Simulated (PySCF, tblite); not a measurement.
# C5H5B: Lewis adducts, NMR shifts, part 2 of 4

tblite 0.8.0 and PySCF 2.14.0. Atoms count from 0. Earlier steps stand in the parts before.

### 11 Geometry optimisation at PBE0-D3(BJ)/ma-def2-SVP

This step treats C5H6B−, `[BH3-]C#CC#CC`.

Job settings and geometry (Å):

```
{"job": {"xc": "PBE0", "basis": "ma-def2-SVP", "d3": "d3bj", "grid": 1, "kind": "geom"}, "charge": -1, "multiplicity": 1}
B     -2.958300     0.587052     2.319940
C     -1.728795     0.362239     1.382065
C     -0.769110     0.185808     0.651021
C      0.299340    -0.009790    -0.163697
C      1.253227    -0.185719    -0.888871
C      2.396798    -0.395640    -1.758606
H     -2.580783     1.130856     3.350388
H     -3.463772    -0.497093     2.582145
H      2.935446    -1.307021    -1.478486
H      2.078546    -0.494703    -2.801753
H      3.093930     0.446353    -1.692726
H     -3.773671     1.299318     1.747205
```

Output:

```text
step   0  E = -218.49579748  max force = 0.024019
step   1  E = -218.49755614  max force = 0.001541
step   2  E = -218.49757103  max force = 0.000416
optimisation converged
```

Run time: 16 s. Hardware: 1 thread of Arm Neoverse V1, shared host; peak memory 0.5 GiB.

Step by step:

| step | energy from step 0 (eV) | largest force component (eV/Å) |
| --- | --- | --- |
| 0 | 0.0000 | 1.2351 |
| 1 | -0.0479 | 0.0792 |
| 2 | -0.0483 | 0.0214 |

Close pairs (by a distance rule), those that changed most:

| bond | before (Å) | after (Å) | change (Å) |
| --- | --- | --- | --- |
| C1–C2 | 1.219 | 1.237 | +0.018 |
| B0–H7 | 1.225 | 1.242 | +0.017 |
| B0–H6 | 1.225 | 1.242 | +0.017 |
| B0–H11 | 1.225 | 1.242 | +0.017 |
| C3–C4 | 1.211 | 1.226 | +0.015 |
| C2–C3 | 1.358 | 1.367 | +0.010 |
| C5–H8 | 1.095 | 1.105 | +0.010 |
| C5–H9 | 1.095 | 1.105 | +0.010 |

The final coordinates are the input of the step that follows.

| at the end point | value |
| --- | --- |
| point group (found at 0.08 Å tolerance) | C3 |
| rotational constants (GHz, main isotopes) | 69.129, 1.094, 1.094 |

### 12 Single point (C₅H₆B−): wB97X-D3(BJ)/ma-def2-SVP

Geometry: PBE0-D3(BJ)/ma-def2-SVP.

Job settings and geometry (Å):

```
{"job": {"kind": "sp", "xc": "wB97X", "basis": "ma-def2-SVP", "d3": "d3bj", "grid": 2}, "charge": -1, "multiplicity": 1}
B     -2.981489     0.588723     2.333378
C     -1.746710     0.364195     1.394579
C     -0.771793     0.185406     0.654558
C      0.304782    -0.009793    -0.165694
C      1.271687    -0.188134    -0.898377
C      2.415641    -0.396213    -1.770433
H     -2.613044     1.140065     3.383182
H     -3.503376    -0.504598     2.605522
H      2.974575    -1.311417    -1.505225
H      2.114440    -0.498501    -2.828317
H      3.131260     0.443776    -1.719489
H     -3.814881     1.310139     1.761599
```

Output:

```text
coarse grid: 10240 points
cycle   1  E = -218.7825027631  dE =  7.116e-01  |g| = 3.786e-01  |ddm| = 5.043e+01
cycle   2  E = -218.8106478838  dE = -2.815e-02  |g| = 3.632e-01  |ddm| = 4.391e+00
cycle   3  E = -218.8468853599  dE = -3.624e-02  |g| = 8.031e-02  |ddm| = 2.580e+00
cycle   4  E = -218.8488935249  dE = -2.008e-03  |g| = 2.295e-02  |ddm| = 1.395e+00
cycle   5  E = -218.8490675396  dE = -1.740e-04  |g| = 3.678e-03  |ddm| = 3.783e-01
cycle   6  E = -218.8490733306  dE = -5.791e-06  |g| = 2.165e-03  |ddm| = 1.110e-01
final grid: 99480 points
cycle   7  E = -218.8772284210  dE = -8.615e-06  |g| = 2.408e-03  |ddm| = 1.699e-01
cycle   8  E = -218.8772277913  dE =  6.297e-07  |g| = 2.929e-03  |ddm| = 2.990e-02
cycle   9  E = -218.8772298104  dE = -2.019e-06  |g| = 3.075e-04  |ddm| = 1.247e-02
cycle  10  E = -218.8772298344  dE = -2.407e-08  |g| = 7.322e-05  |ddm| = 3.108e-03
cycle  11  E = -218.8772298358  dE = -1.413e-09  |g| = 3.058e-05  |ddm| = 7.872e-04
converged SCF energy = -218.8772298358
```

Wall time 4.1 s (1 thread of Arm Neoverse V1, shared host); peak memory 0.68 GiB.

### 13 Geometry optimisation with GFN2-xTB

This step treats C₅H₅BF−, `CC#CC#C[BH2-]F`.

Job settings and geometry (Å):

```
{"job": {"kind": "relax", "xc": "GFN2-xTB", "basis": "xTB"}, "charge": -1, "multiplicity": 1}
B     -2.815200     0.421300     2.485700
C     -1.693700     0.264800     1.522300
C     -0.720800     0.105500     0.769800
C      0.304000    -0.026600    -0.113700
C      1.239600    -0.186600    -0.852900
C      2.340900    -0.352400    -1.787200
H     -2.839000     1.354000     3.261300
H     -3.740300    -0.345200     2.479400
H      2.920800    -1.275900    -1.541700
H      1.983300    -0.441800    -2.810600
H      3.043600     0.494900    -1.733500
F     -2.047500    -0.343300     3.480900
```

Output:

```text
step      E/eV     max force
  0    -525.68189    4.938
  1    -525.85785    8.168
  2    -526.42198    2.107
  3    -526.59560    4.575
  4    -526.62342    3.563
  5    -526.73965    0.692
  6    -526.75495    0.396
  7    -526.77579    0.616
  8    -526.78403    0.493
  9    -526.79012    0.201
 10    -526.79468    0.300
 11    -526.80089    0.421
 12    -526.80831    0.523
 13    -526.81732    0.444
 14    -526.82523    0.215
 15    -526.82930    0.139
 16    -526.83111    0.137
 17    -526.83289    0.165
 18    -526.83509    0.150
 19    -526.83730    0.099
 20    -526.83896    0.101
 21    -526.84007    0.121
 22    -526.84120    0.122
 23    -526.84272    0.121
 24    -526.84444    0.153
 25    -526.84576    0.103
 26    -526.84650    0.069
 27    -526.84689    0.071
 28    -526.84731    0.092
 29    -526.84794    0.117
 30    -526.84868    0.093
 31    -526.84929    0.075
 32    -526.84968    0.068
 33    -526.85002    0.069
 34    -526.85045    0.088
 35    -526.85094    0.076
 36    -526.85136    0.078
 37    -526.85173    0.065
 38    -526.85224    0.075
 39    -526.85321    0.123
 40    -526.85478    0.144
 41    -526.85633    0.108
 42    -526.85740    0.088
 43    -526.85835    0.082
 44    -526.85911    0.092
 45    -526.85975    0.088
 46    -526.86008    0.071
 47    -526.86019    0.024
 48    -526.86022    0.014
 49    -526.86023    0.011
 50    -526.86025    0.024
 51    -526.86025    0.007
```

The steps of the relaxation: (not every step is listed)

| step | energy from step 0 (eV) | largest force (eV/Å) |
| --- | --- | --- |
| 0 | 0.0000 | 4.9376 |
| 1 | -0.1760 | 8.1676 |
| 2 | -0.7401 | 2.1070 |
| 3 | -0.9137 | 4.5750 |
| 4 | -0.9415 | 3.5627 |
| 5 | -1.0578 | 0.6924 |
| 6 | -1.0731 | 0.3956 |
| 7 | -1.0939 | 0.6155 |
| 8 | -1.1021 | 0.4934 |
| 11 | -1.1190 | 0.4208 |
| 14 | -1.1433 | 0.2149 |
| 17 | -1.1510 | 0.1653 |
| 20 | -1.1571 | 0.1009 |
| 23 | -1.1608 | 0.1208 |
| 26 | -1.1646 | 0.0695 |
| 29 | -1.1661 | 0.1171 |
| 32 | -1.1678 | 0.0676 |
| 35 | -1.1691 | 0.0757 |
| 38 | -1.1704 | 0.0750 |
| 41 | -1.1744 | 0.1077 |
| 44 | -1.1772 | 0.0924 |
| 46 | -1.1782 | 0.0707 |
| 47 | -1.1783 | 0.0237 |
| 48 | -1.1783 | 0.0140 |
| 49 | -1.1783 | 0.0108 |
| 50 | -1.1784 | 0.0243 |
| 51 | -1.1784 | 0.0067 |

Close pairs (by a distance rule), those that changed most:

| bond | before (Å) | after (Å) | change (Å) |
| --- | --- | --- | --- |
| B0–C1 | 1.487 | 1.575 | +0.089 |
| C5–H8 | 1.118 | 1.094 | -0.024 |
| C1–C2 | 1.240 | 1.217 | -0.024 |
| B0–F11 | 1.471 | 1.448 | -0.023 |
| B0–H7 | 1.201 | 1.223 | +0.021 |
| B0–H6 | 1.213 | 1.223 | +0.010 |
| C5–H10 | 1.102 | 1.094 | -0.008 |
| C3–C4 | 1.203 | 1.210 | +0.007 |

The end geometry stands in the next job.

### 14 Infrared spectrum with GFN2-xTB

Job settings and geometry (Å):

```
{"job": {"kind": "ir", "xc": "GFN2-xTB", "basis": "xTB"}, "charge": -1, "multiplicity": 1}
B     -2.711737     0.297763     2.685286
C     -1.525480     0.133532     1.661632
C     -0.628401     0.027280     0.846712
C      0.373731    -0.090710    -0.064587
C      1.265729    -0.197267    -0.874745
C      2.335109    -0.323453    -1.847570
H     -2.869320     1.484168     2.935958
H     -3.724685    -0.200331     2.215199
H      2.926335    -1.223578    -1.654752
H      1.927829    -0.390485    -2.860941
H      3.002962     0.542258    -1.802343
F     -2.396449    -0.390578     3.919973
```

Output:

```text
mode    cm-1     km/mol
  1     -17.7      0.08
  2      62.5      0.34
  3      84.4      1.58
  4     147.1      0.24
  5     194.3      4.08
  6     236.0      2.26
  7     242.2      0.25
  8     378.8     10.71
  9     394.9      0.93
 10     409.3      2.59
 11     585.7      1.35
 12     771.9    120.16
 13     822.2     49.90
 14     872.0     11.09
 15     982.5     20.66
 16    1031.1      5.33
 17    1032.2      5.75
 18    1104.2    370.77
 19    1202.1    177.43
 20    1247.1     81.71
 21    1396.0     20.01
 22    1482.4      0.34
 23    1483.1      0.34
 24    2123.4    554.46
 25    2193.0    525.16
 26    2225.0    241.20
 27    2332.3    129.24
 28    2928.4     78.58
 29    2931.3     76.82
 30    2953.5    158.95
ZPE 202.567  H(298)-E 228.791  G(298)-E 114.456 kJ/mol  S 383.48 J/(mol K)
```

The strongest bands and the atoms that carry them (share of the mass-weighted mode):

| cm⁻¹ | km/mol | atoms |
| --- | --- | --- |
| 772 | 120.2 | B0 55 %, F11 37 % |
| 1104 | 370.8 | H6 37 %, H7 37 %, B0 23 % |
| 1202 | 177.4 | H6 45 %, H7 45 % |
| 2123 | 554.5 | H6 46 %, H7 45 % |
| 2193 | 525.2 | H7 47 %, H6 47 % |
| 2225 | 241.2 | C2 48 %, C1 43 % |
| 2332 | 129.2 | C3 48 %, C4 45 % |
| 2954 | 158.9 | H8 38 %, H9 32 %, H10 28 % |

### 15 Relaxing the molecule at PBE0-D3(BJ)/ma-def2-SVP

This step treats C5H5BF−, `CC#CC#C[BH2-]F`.

Settings changed since step 14:

```diff
@@ -1,2 +1,2 @@
-{"job": {"kind": "ir", "xc": "GFN2-xTB", "basis": "xTB"}, "charge": -1, "multiplicity": 1}
+{"job": {"xc": "PBE0", "basis": "ma-def2-SVP", "d3": "d3bj", "grid": 1, "kind": "geom"}, "charge": -1, "multiplicity": 1}
 B     -2.711737     0.297763     2.685286
```

Output:

```text
step   0  E = -317.63288762  max force = 0.020847
step   1  E = -317.63517866  max force = 0.002400
step   2  E = -317.63520764  max force = 0.000477
step   3  E = -317.63520808  max force = 0.000301
optimisation converged
```

It took 27 s on 1 thread of Arm Neoverse V1, shared host; peak memory 0.61 GiB.

Step by step:

| step | energy from step 0 (eV) | largest force component (eV/Å) |
| --- | --- | --- |
| 0 | 0.0000 | 1.0720 |
| 1 | -0.0623 | 0.1234 |
| 2 | -0.0631 | 0.0245 |
| 3 | -0.0631 | 0.0155 |

Distances of close pairs at the start and the end, largest changes first:

| bond | before (Å) | after (Å) | change (Å) |
| --- | --- | --- | --- |
| B0–H7 | 1.223 | 1.247 | +0.024 |
| B0–H6 | 1.223 | 1.246 | +0.024 |
| C1–C2 | 1.217 | 1.234 | +0.017 |
| B0–C1 | 1.575 | 1.591 | +0.015 |
| C3–C4 | 1.210 | 1.224 | +0.015 |
| C5–H8 | 1.094 | 1.104 | +0.010 |
| C5–H10 | 1.094 | 1.104 | +0.010 |
| C5–H9 | 1.094 | 1.104 | +0.010 |

The end geometry stands in the next job.

| at the end point | value |
| --- | --- |
| point group (found at 0.08 Å tolerance) | C1 |
| rotational constants (GHz, main isotopes) | 21.023, 0.707, 0.691 |

### 16 Single point (C₅H₅BF−): wB97X-D3(BJ)/ma-def2-SVP

Geometry: PBE0-D3(BJ)/ma-def2-SVP.

Job settings and geometry (Å):

```
{"job": {"kind": "sp", "xc": "wB97X", "basis": "ma-def2-SVP", "d3": "d3bj", "grid": 2}, "charge": -1, "multiplicity": 1}
B     -2.735374     0.283664     2.721217
C     -1.538193     0.125406     1.685610
C     -0.629490     0.024055     0.856867
C      0.378174    -0.089883    -0.062451
C      1.282371    -0.193038    -0.881629
C      2.354965    -0.319189    -1.853765
H     -2.907614     1.501646     2.922668
H     -3.761667    -0.187452     2.193453
H      2.963124    -1.222502    -1.672733
H      1.966231    -0.392291    -2.884362
H      3.041402     0.545138    -1.825733
F     -2.442464    -0.399955     3.961224
```

Output:

```text
coarse grid: 10704 points
cycle   1  E = -317.9724637737  dE =  8.041e-01  |g| = 5.775e-01  |ddm| = 5.194e+01
cycle   2  E = -317.9919189048  dE = -1.946e-02  |g| = 6.438e-01  |ddm| = 5.369e+00
cycle   3  E = -318.0671278894  dE = -7.521e-02  |g| = 4.768e-02  |ddm| = 5.596e+00
cycle   4  E = -318.0680170746  dE = -8.892e-04  |g| = 3.216e-02  |ddm| = 1.891e+00
cycle   5  E = -318.0682647790  dE = -2.477e-04  |g| = 1.100e-02  |ddm| = 2.527e-01
cycle   6  E = -318.0683003432  dE = -3.556e-05  |g| = 2.738e-03  |ddm| = 9.013e-02
cycle   7  E = -318.0683027981  dE = -2.455e-06  |g| = 7.337e-04  |ddm| = 5.391e-02
final grid: 105712 points
cycle   8  E = -318.1099126958  dE = -1.932e-05  |g| = 4.740e-03  |ddm| = 1.673e-01
cycle   9  E = -318.1099125333  dE =  1.625e-07  |g| = 5.038e-03  |ddm| = 3.051e-02
cycle  10  E = -318.1099165540  dE = -4.021e-06  |g| = 3.483e-04  |ddm| = 9.982e-03
cycle  11  E = -318.1099165781  dE = -2.411e-08  |g| = 2.437e-04  |ddm| = 8.267e-03
cycle  12  E = -318.1099165925  dE = -1.442e-08  |g| = 7.357e-05  |ddm| = 1.337e-03
cycle  13  E = -318.1099165941  dE = -1.557e-09  |g| = 1.304e-05  |ddm| = 4.477e-04
converged SCF energy = -318.1099165941
```

It took 5.9 s on 1 thread of Arm Neoverse V1, shared host; peak memory 0.75 GiB.

### 17 Relaxing the molecule with GFN2-xTB

This step treats C8H11BO, `CC#CC#C[BH2-][O+]=C(C)C`.

Job settings and geometry (Å):

```
{"job": {"kind": "relax", "xc": "GFN2-xTB", "basis": "xTB"}, "charge": 0, "multiplicity": 1}
B     -2.815200     0.421300     2.485700
C     -1.693700     0.264800     1.522300
C     -0.720800     0.105500     0.769800
C      0.304000    -0.026600    -0.113700
C      1.239600    -0.186600    -0.852900
C      2.340900    -0.352400    -1.787200
H     -2.839000     1.354000     3.261300
H     -3.740300    -0.345200     2.479400
H      2.920800    -1.275900    -1.541700
H      1.983300    -0.441800    -2.810600
H      3.043600     0.494900    -1.733500
O     -3.357600     1.311700     1.299700
C     -3.757800     2.004800     0.402000
C     -3.577600     3.500800     0.378000
C     -4.441400     1.417100    -0.814100
H     -4.573200     3.969100     0.599900
H     -3.242700     3.876500    -0.590100
H     -2.889500     3.800000     1.170900
H     -3.770000     1.482500    -1.681800
H     -4.653600     0.345900    -0.621200
H     -5.361400     1.963800    -1.059200
```

Output:

```text
step      E/eV     max force
  0    -758.24977    4.812
  1    -758.28052    8.743
  2    -758.69486    1.555
  3    -758.81265    3.023
  4    -758.91649    2.320
  5    -758.98522    1.077
  6    -759.01178    0.631
  7    -759.03287    0.595
  8    -759.06128    0.472
  9    -759.07605    0.370
 10    -759.09432    0.377
 11    -759.10678    0.345
 12    -759.11601    0.193
 13    -759.12110    0.137
 14    -759.12521    0.133
 15    -759.12883    0.183
 16    -759.13249    0.205
 17    -759.13716    0.177
 18    -759.14384    0.201
 19    -759.15297    0.302
 20    -759.16345    0.312
 21    -759.17285    0.306
 22    -759.18076    0.272
 23    -759.19024    0.356
 24    -759.20336    0.540
 25    -759.21907    0.507
 26    -759.23504    0.322
 27    -759.24773    0.302
 28    -759.26600    0.536
 29    -759.29746    0.749
 30    -759.34631    0.762
 31    -759.36620    0.933
 32    -759.41463    0.539
 33    -759.43632    0.335
 34    -759.45538    0.216
 35    -759.46485    0.224
 36    -759.47598    0.269
 37    -759.48423    0.219
 38    -759.49153    0.137
 39    -759.49539    0.147
 40    -759.49781    0.101
 41    -759.49961    0.073
 42    -759.50124    0.091
 43    -759.50238    0.090
 44    -759.50326    0.102
 45    -759.50388    0.065
 46    -759.50436    0.048
 47    -759.50475    0.045
 48    -759.50511    0.054
 49    -759.50546    0.054
 50    -759.50580    0.033
 51    -759.50611    0.039
 52    -759.50638    0.039
 53    -759.50663    0.036
 54    -759.50692    0.043
 55    -759.50725    0.047
 56    -759.50762    0.052
 57    -759.50797    0.042
 58    -759.50828    0.041
 59    -759.50859    0.048
 60    -759.50897    0.058
 61    -759.50948    0.055
 62    -759.51014    0.063
 63    -759.51082    0.068
 64    -759.51144    0.063
 65    -759.51203    0.076
 66    -759.51266    0.064
 67    -759.51329    0.056
 68    -759.51382    0.046
 69    -759.51416    0.035
 70    -759.51441    0.036
 71    -759.51469    0.037
 72    -759.51507    0.054
 73    -759.51555    0.055
 74    -759.51608    0.054
 75    -759.51662    0.056
 76    -759.51716    0.060
 77    -759.51768    0.064
 78    -759.51816    0.060
 79    -759.51863    0.061
 80    -759.51910    0.048
 81    -759.51953    0.048
 82    -759.51986    0.047
 83    -759.52013    0.045
 84    -759.52040    0.035
 85    -759.52071    0.043
 86    -759.52106    0.056
 87    -759.52137    0.048
 88    -759.52161    0.037
 89    -759.52184    0.043
 90    -759.52215    0.058
 91    -759.52262    0.076
 92    -759.52329    0.086
 93    -759.52416    0.068
 94    -759.52519    0.083
 95    -759.52642    0.081
 96    -759.52789    0.095
 97    -759.52926    0.111
 98    -759.53076    0.091
 99    -759.53179    0.071
100    -759.53285    0.078
101    -759.53338    0.081
102    -759.53418    0.069
103    -759.53456    0.078
104    -759.53487    0.090
105    -759.53522    0.087
106    -759.53566    0.081
107    -759.53602    0.092
108    -759.53630    0.048
109    -759.53662    0.075
110    -759.53723    0.071
111    -759.53775    0.046
112    -759.53816    0.049
113    -759.53852    0.050
114    -759.53893    0.045
115    -759.53951    0.047
116    -759.54019    0.058
117    -759.54091    0.078
118    -759.54153    0.077
119    -759.54222    0.078
120    -759.54299    0.090
121    -759.54419    0.101
122    -759.54581    0.121
123    -759.54709    0.116
124    -759.54799    0.089
125    -759.54889    0.175
126    -759.55001    0.111
127    -759.55171    0.108
128    -759.55270    0.099
129    -759.55426    0.116
130    -759.55569    0.111
131    -759.55687    0.154
132    -759.55860    0.136
133    -759.56015    0.120
134    -759.56205    0.091
135    -759.56266    0.085
136    -759.56343    0.067
137    -759.56390    0.062
138    -759.56434    0.054
139    -759.56483    0.058
140    -759.56542    0.061
141    -759.56639    0.098
142    -759.56766    0.089
143    -759.56888    0.092
144    -759.56995    0.092
145    -759.57076    0.090
146    -759.57176    0.101
147    -759.57304    0.070
148    -759.57429    0.101
149    -759.57598    0.084
150    -759.57757    0.095
151    -759.57930    0.084
152    -759.58150    0.117
153    -759.58507    0.144
154    -759.58843    0.320
155    -759.59560    0.200
156    -759.60075    0.135
157    -759.60633    0.189
158    -759.60941    0.149
159    -759.61102    0.266
160    -759.61422    0.113
161    -759.61571    0.068
162    -759.61673    0.073
163    -759.61711    0.050
164    -759.61752    0.048
165    -759.61777    0.037
166    -759.61799    0.034
167    -759.61815    0.031
168    -759.61832    0.030
169    -759.61855    0.037
170    -759.61887    0.041
171    -759.61927    0.040
172    -759.61970    0.044
173    -759.62013    0.046
174    -759.62055    0.052
175    -759.62097    0.055
176    -759.62138    0.053
177    -759.62185    0.051
178    -759.62244    0.062
179    -759.62328    0.080
180    -759.62452    0.088
181    -759.62636    0.094
182    -759.62889    0.110
183    -759.63235    0.145
184    -759.63617    0.148
185    -759.63981    0.158
186    -759.64228    0.074
187    -759.64380    0.087
188    -759.64298    0.209
189    -759.64557    0.058
190    -759.64603    0.046
191    -759.64650    0.029
192    -759.64660    0.026
193    -759.64673    0.028
194    -759.64680    0.027
195    -759.64687    0.022
196    -759.64694    0.022
197    -759.64705    0.023
198    -759.64718    0.030
199    -759.64740    0.035
200    -759.64776    0.042
201    -759.64831    0.061
202    -759.64901    0.069
203    -759.64976    0.075
204    -759.65041    0.056
205    -759.65104    0.055
206    -759.65174    0.058
207    -759.65252    0.076
208    -759.65225    0.159
209    -759.65316    0.034
210    -759.65336    0.029
211    -759.65372    0.074
212    -759.65387    0.056
213    -759.65397    0.019
214    -759.65408    0.016
215    -759.65413    0.018
216    -759.65416    0.009
```

Step by step: (not every step is listed)

| step | energy from step 0 (eV) | largest force (eV/Å) |
| --- | --- | --- |
| 0 | 0.0000 | 4.8121 |
| 1 | -0.0308 | 8.7425 |
| 2 | -0.4451 | 1.5549 |
| 3 | -0.5629 | 3.0229 |
| 4 | -0.6667 | 2.3202 |
| 5 | -0.7355 | 1.0766 |
| 6 | -0.7620 | 0.6307 |
| 7 | -0.7831 | 0.5946 |
| 8 | -0.8115 | 0.4720 |
| 28 | -1.0162 | 0.5359 |
| 48 | -1.2553 | 0.0541 |
| 68 | -1.2640 | 0.0461 |
| 88 | -1.2718 | 0.0368 |
| 108 | -1.2865 | 0.0483 |
| 128 | -1.3029 | 0.0989 |
| 148 | -1.3245 | 0.1006 |
| 168 | -1.3686 | 0.0301 |
| 188 | -1.3932 | 0.2089 |
| 208 | -1.4025 | 0.1589 |
| 211 | -1.4040 | 0.0745 |
| 212 | -1.4041 | 0.0557 |
| 213 | -1.4042 | 0.0192 |
| 214 | -1.4043 | 0.0160 |
| 215 | -1.4044 | 0.0181 |
| 216 | -1.4044 | 0.0088 |

Close pairs (by a distance rule), those that changed most:

| bond | before (Å) | after (Å) | change (Å) |
| --- | --- | --- | --- |
| B0–C1 | 1.487 | 1.551 | +0.064 |
| C13–H15 | 1.122 | 1.092 | -0.030 |
| O11–C12 | 1.203 | 1.230 | +0.028 |
| C1–C2 | 1.240 | 1.213 | -0.027 |
| C5–H8 | 1.118 | 1.091 | -0.027 |
| C12–C13 | 1.507 | 1.482 | -0.025 |
| C14–H19 | 1.109 | 1.087 | -0.022 |
| C12–C14 | 1.514 | 1.497 | -0.017 |

The next job starts from the end point, and lists it.

(Part 2 of 4 ends here.)
